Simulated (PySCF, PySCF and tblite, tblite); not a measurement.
# isophorone (C9H14O): conformers and averaged spectra

Aim: find the conformers of isophorone (C9H14O) (`CC1=CC(=O)CC(C)(C)C1`), weigh them, and average their properties.

Computed with tblite 0.8.0 (tight binding) and PySCF 2.14.0 (DFT, with response routines of our own); each step states its level. Atoms count from 0 throughout.

## (1) The starting structure

24 atoms, charge 0, multiplicity 1; geometry from: MMFF94s geometry.

Bonds of the start (Å): C0–C1 1.49, C0–H10 1.10, C0–H11 1.09, C0–H12 1.10, C1–C2 1.34, C1–C9 1.52, C2–C3 1.48, C2–H13 1.09, C3–C5 1.52, C3–O4 1.22, C5–C6 1.54, C5–H14 1.10, C5–H15 1.10, C6–C7 1.55, C6–C8 1.54, C6–C9 1.55, C7–H16 1.10, C7–H17 1.08, C7–H18 1.10, C8–H19 1.09, C8–H20 1.09, C8–H21 1.09, C9–H22 1.10, C9–H23 1.11.

## (2) GFN2-xTB relaxation, conformer 1

Job settings and geometry (Å):

```
{"job": {"xc": "GFN2-xTB", "basis": "xTB", "kind": "relax"}, "charge": 0, "multiplicity": 1}
C     -2.759400    -0.846400    -0.635600
C     -1.559200    -0.091500    -0.172200
C     -1.554100     1.236300    -0.024100
C     -0.379900     1.972200     0.484400
O     -0.423600     3.186800     0.605900
C      0.814700     1.159800     0.944800
C      0.987800    -0.146500     0.153700
C      2.086800    -1.000400     0.826700
C      1.438100     0.150500    -1.288000
C     -0.347400    -0.939500     0.163600
H     -3.618500    -0.177900    -0.825100
H     -2.551900    -1.378400    -1.564500
H     -3.084900    -1.572700     0.128800
H     -2.421900     1.852500    -0.264000
H      0.681200     0.965700     2.019000
H      1.711400     1.786500     0.848500
H      2.224300    -1.947300     0.290300
H      3.040400    -0.484200     0.835100
H      1.820300    -1.242900     1.865300
H      0.705400     0.759400    -1.827200
H      1.576900    -0.766200    -1.852000
H      2.381700     0.703600    -1.298700
H     -0.503800    -1.389700     1.155400
H     -0.276000    -1.770100    -0.562500
```

Launch:

```console
OMP_NUM_THREADS=1 python ens_run.py task.json out
```

The driver reads the study from task.json and runs its stages one after another.

The program printed:

```text
step      E/eV     max force
  0    -829.23735    0.778
  1    -829.26708    0.616
  2    -829.27896    0.383
  3    -829.28824    0.247
  4    -829.29487    0.143
  5    -829.29766    0.136
  6    -829.30133    0.114
  7    -829.30325    0.100
  8    -829.30455    0.074
  9    -829.30530    0.064
 10    -829.30593    0.076
 11    -829.30659    0.078
 12    -829.30728    0.063
 13    -829.30792    0.063
 14    -829.30854    0.052
 15    -829.30919    0.054
 16    -829.30990    0.069
 17    -829.31065    0.063
 18    -829.31146    0.061
 19    -829.31230    0.062
 20    -829.31310    0.065
 21    -829.31379    0.061
 22    -829.31448    0.074
 23    -829.31524    0.067
 24    -829.31599    0.049
 25    -829.31650    0.040
 26    -829.31650    0.040
 27    -829.31669    0.032
 28    -829.31707    0.042
 29    -829.31722    0.046
 30    -829.31750    0.041
 31    -829.31775    0.037
 32    -829.31797    0.044
 33    -829.31823    0.053
 34    -829.31851    0.038
 35    -829.31873    0.030
 36    -829.31888    0.025
 37    -829.31900    0.022
 38    -829.31908    0.019
 39    -829.31913    0.017
 40    -829.31919    0.017
 41    -829.31926    0.020
 42    -829.31932    0.018
 43    -829.31937    0.015
 44    -829.31942    0.017
 45    -829.31948    0.021
 46    -829.31956    0.028
 47    -829.31965    0.026
 48    -829.31973    0.018
 49    -829.31979    0.024
 50    -829.31986    0.026
 51    -829.31994    0.022
 52    -829.32002    0.017
 53    -829.32009    0.017
 54    -829.32013    0.012
 55    -829.32015    0.011
 56    -829.32017    0.011
 57    -829.32020    0.011
 58    -829.32022    0.011
 59    -829.32024    0.008
 60    -829.32025    0.008
 61    -829.32026    0.008
 62    -829.32027    0.009
 63    -829.32029    0.009
 64    -829.32030    0.008
 65    -829.32032    0.009
 66    -829.32033    0.008
 67    -829.32034    0.006
 68    -829.32034    0.004
 69    -829.32034    0.005
 70    -829.32035    0.005
 71    -829.32035    0.005
 72    -829.32036    0.005
 73    -829.32036    0.005
 74    -829.32036    0.005
 75    -829.32037    0.005
 76    -829.32037    0.006
 77    -829.32038    0.005
 78    -829.32039    0.005
 79    -829.32040    0.006
 80    -829.32041    0.008
 81    -829.32042    0.007
 82    -829.32043    0.006
 83    -829.32044    0.006
 84    -829.32045    0.007
 85    -829.32045    0.007
 86    -829.32046    0.007
 87    -829.32047    0.005
 88    -829.32048    0.006
 89    -829.32048    0.006
 90    -829.32049    0.004
```

The energy fell by 0.083 eV, and the atoms moved 0.09 Å (root mean square).

## (3) Shieldings, conformer 1: PBE0/pcSseg-1 in chloroform

Job settings and geometry (Å):

```
{"job": {"xc": "PBE0", "basis": "pcSseg-1", "solvent": "chloroform", "kind": "nmr", "pop": true}, "charge": 0, "multiplicity": 1}
C     -2.719116    -0.834725    -0.664559
C     -1.525577    -0.096710    -0.154923
C     -1.507378     1.234515    -0.031380
C     -0.352260     1.981493     0.464110
O     -0.327027     3.194018     0.500198
C      0.799894     1.137081     0.967355
C      0.979347    -0.159405     0.172646
C      2.091703    -1.001275     0.801286
C      1.350420     0.162986    -1.276467
C     -0.343195    -0.936944     0.218335
H     -3.564757    -0.168226    -0.809542
H     -2.482371    -1.311078    -1.616122
H     -3.001591    -1.621737     0.033860
H     -2.363119     1.831654    -0.314145
H      0.579489     0.895917     2.012410
H      1.710848     1.738053     0.951889
H      2.213207    -1.937115     0.259702
H      3.036949    -0.464500     0.771035
H      1.863876    -1.233523     1.839687
H      0.568395     0.745910    -1.756908
H      1.497645    -0.753468    -1.844523
H      2.272748     0.738014    -1.311417
H     -0.502324    -1.313974     1.235224
H     -0.287540    -1.807197    -0.440193
```

The program printed:

```text
coarse grid: 19544 points
cycle   1  E = -425.8452420200  dE =  1.418e+00  |g| = 8.366e-01  |ddm| = 4.421e+00
cycle   2  E = -425.5735277768  dE =  2.717e-01  |g| = 1.461e+00  |ddm| = 2.488e+00
cycle   3  E = -425.9816468716  dE = -4.081e-01  |g| = 2.203e-01  |ddm| = 1.889e+00
cycle   4  E = -425.9927403844  dE = -1.109e-02  |g| = 4.597e-02  |ddm| = 2.555e-01
cycle   5  E = -425.9932006535  dE = -4.603e-04  |g| = 1.411e-02  |ddm| = 6.089e-02
cycle   6  E = -425.9932454031  dE = -4.475e-05  |g| = 3.982e-03  |ddm| = 1.551e-02
cycle   7  E = -425.9932486779  dE = -3.275e-06  |g| = 1.296e-03  |ddm| = 4.435e-03
final grid: 187288 points
cycle   8  E = -426.0669446126  dE = -6.042e-05  |g| = 1.444e-02  |ddm| = 5.818e-02
cycle   9  E = -426.0668577478  dE =  8.686e-05  |g| = 2.566e-02  |ddm| = 3.698e-02
cycle  10  E = -426.0669884017  dE = -1.307e-04  |g| = 3.079e-03  |ddm| = 2.550e-02
cycle  11  E = -426.0669903314  dE = -1.930e-06  |g| = 2.524e-04  |ddm| = 2.590e-03
cycle  12  E = -426.0669903425  dE = -1.106e-08  |g| = 1.428e-04  |ddm| = 4.782e-04
cycle  13  E = -426.0669903472  dE = -4.720e-09  |g| = 2.857e-05  |ddm| = 1.467e-04
cycle  14  E = -426.0669903473  dE = -1.744e-10  |g| = 1.004e-05  |ddm| = 3.430e-05
converged SCF energy = -426.0669903473

GIAO shielding tensors (ppm)
atom      isotropic    diamagn.    paramagn.     s11        s22        s33       span
  0 C      158.802     245.000     -86.198    142.689    147.480    186.236     43.547
  1 C       13.048     262.514    -249.466   -109.901     -9.862    158.907    268.808
  2 C       55.819     253.837    -198.018    -31.100     71.162    127.393    158.493
  3 C      -18.733     249.247    -267.981    -95.460    -65.433    104.693    200.153
  4 O     -271.275     400.044    -671.319   -819.821   -330.134    336.131   1155.952
  5 C      132.429     253.284    -120.855    117.586    128.142    151.559     33.972
  6 C      149.906     246.815     -96.909    140.457    151.199    158.062     17.605
  7 C      154.208     246.317     -92.109    135.815    139.404    187.406     51.591
  8 C      161.937     248.562     -86.624    139.219    156.703    189.891     50.672
  9 C      138.780     251.257    -112.477    121.058    135.152    160.128     39.070
 10 H       29.560      28.467       1.093     25.194     28.014     35.473     10.279
 11 H       29.502      28.354       1.148     25.670     28.302     34.534      8.864
 12 H       29.529      27.705       1.824     25.239     28.309     35.039      9.800
 13 H       25.569      33.152      -7.583     23.679     24.345     28.684      5.006
 14 H       29.384      32.309      -2.925     26.686     27.464     34.001      7.316
 15 H       29.712      32.993      -3.282     26.216     28.812     34.108      7.892
 16 H       30.573      30.605      -0.032     26.763     28.160     36.795     10.032
 17 H       30.617      30.547       0.070     26.676     28.110     37.064     10.388
 18 H       30.584      30.790      -0.206     26.931     28.042     36.779      9.848
 19 H       30.199      32.034      -1.835     25.270     30.626     34.702      9.432
 20 H       31.044      31.956      -0.912     27.354     28.331     37.446     10.092
 21 H       30.985      31.917      -0.932     27.199     28.245     37.511     10.312
 22 H       29.245      33.091      -3.846     25.062     29.001     33.672      8.610
 23 H       29.739      34.400      -4.660     25.620     29.679     33.919      8.298
```

Wall time 66 s (1 thread of Arm Neoverse V1, shared host); peak memory 1.2 GiB.

Key values: HOMO -7.05 eV, LUMO -1.26 eV; dipole 5.51 D.

The fields below are evaluated on a grid from the run's orbitals.

Frontier orbitals at PBE0/pcSseg-1, with the share of their density that lies nearest to each atom:

```tsv
orbital	energy (eV)	lies on
HOMO	-7.05	O4 60 %; C5 11 %; C2, C3 about 8 % each
LUMO	-1.26	C1, C3 about 26 % each; O4 19 %; C2 9 %
```

ELF in a plane through or near 13 of the atoms.

Ten even steps from ' ' (0.00) to '@' (1.00):
```
                                                        
                                                        
                                                        
                                                        
                ..::                                    
              **@@@@%%    ::@@%%::                      
            ..%%@@@@@@..  ##@@@@**    ::--::            
            ..==%%@@##..  **@@@@==  ::**##++..          
        ==@@@@@@##--%%****%%..++##==##::..****==..      
        **@@@@@@@@##%%::::@@**@@++..%%**##@@@@@@**      
        ..##@@%%--..++####==  --++--++::**@@@@@@**      
                  --++####==  --++==++..  ::++==        
              --@@@@@@**##@@--@@++::@@@@%%..            
              ==@@@@@@======++==++++@@@@@@==            
                ==**..  ::####**..  ::%%**              
                      ==%%%%++%%##::                    
                      ==##%%%%%%**--                    
                        ..::::::..                      
                                                        
                                                        
```
The map spans 12.5 Å across and 11.7 Å up, centred on the molecule. Atoms in the plane (x, y in Å): C0 (2.8, 0.8), C1 (1.5, 0.0), C2 (1.5, -1.3), C3 (0.2, -2.0), O4 (0.2, -3.2), C6 (-1.0, 0.2), C9 (0.3, 0.9), H10 (3.7, 0.1), H13 (2.3, -1.9), H15 (-1.9, -1.8), H16 (-2.2, 2.0), H17 (-3.1, 0.5), H23 (0.4, 1.8).

On the surface of density 0.002 e/bohr³ the electrostatic potential runs from -2.31 V near O4 to 1.14 V near H23.

(Continued in part 2 of 2.)
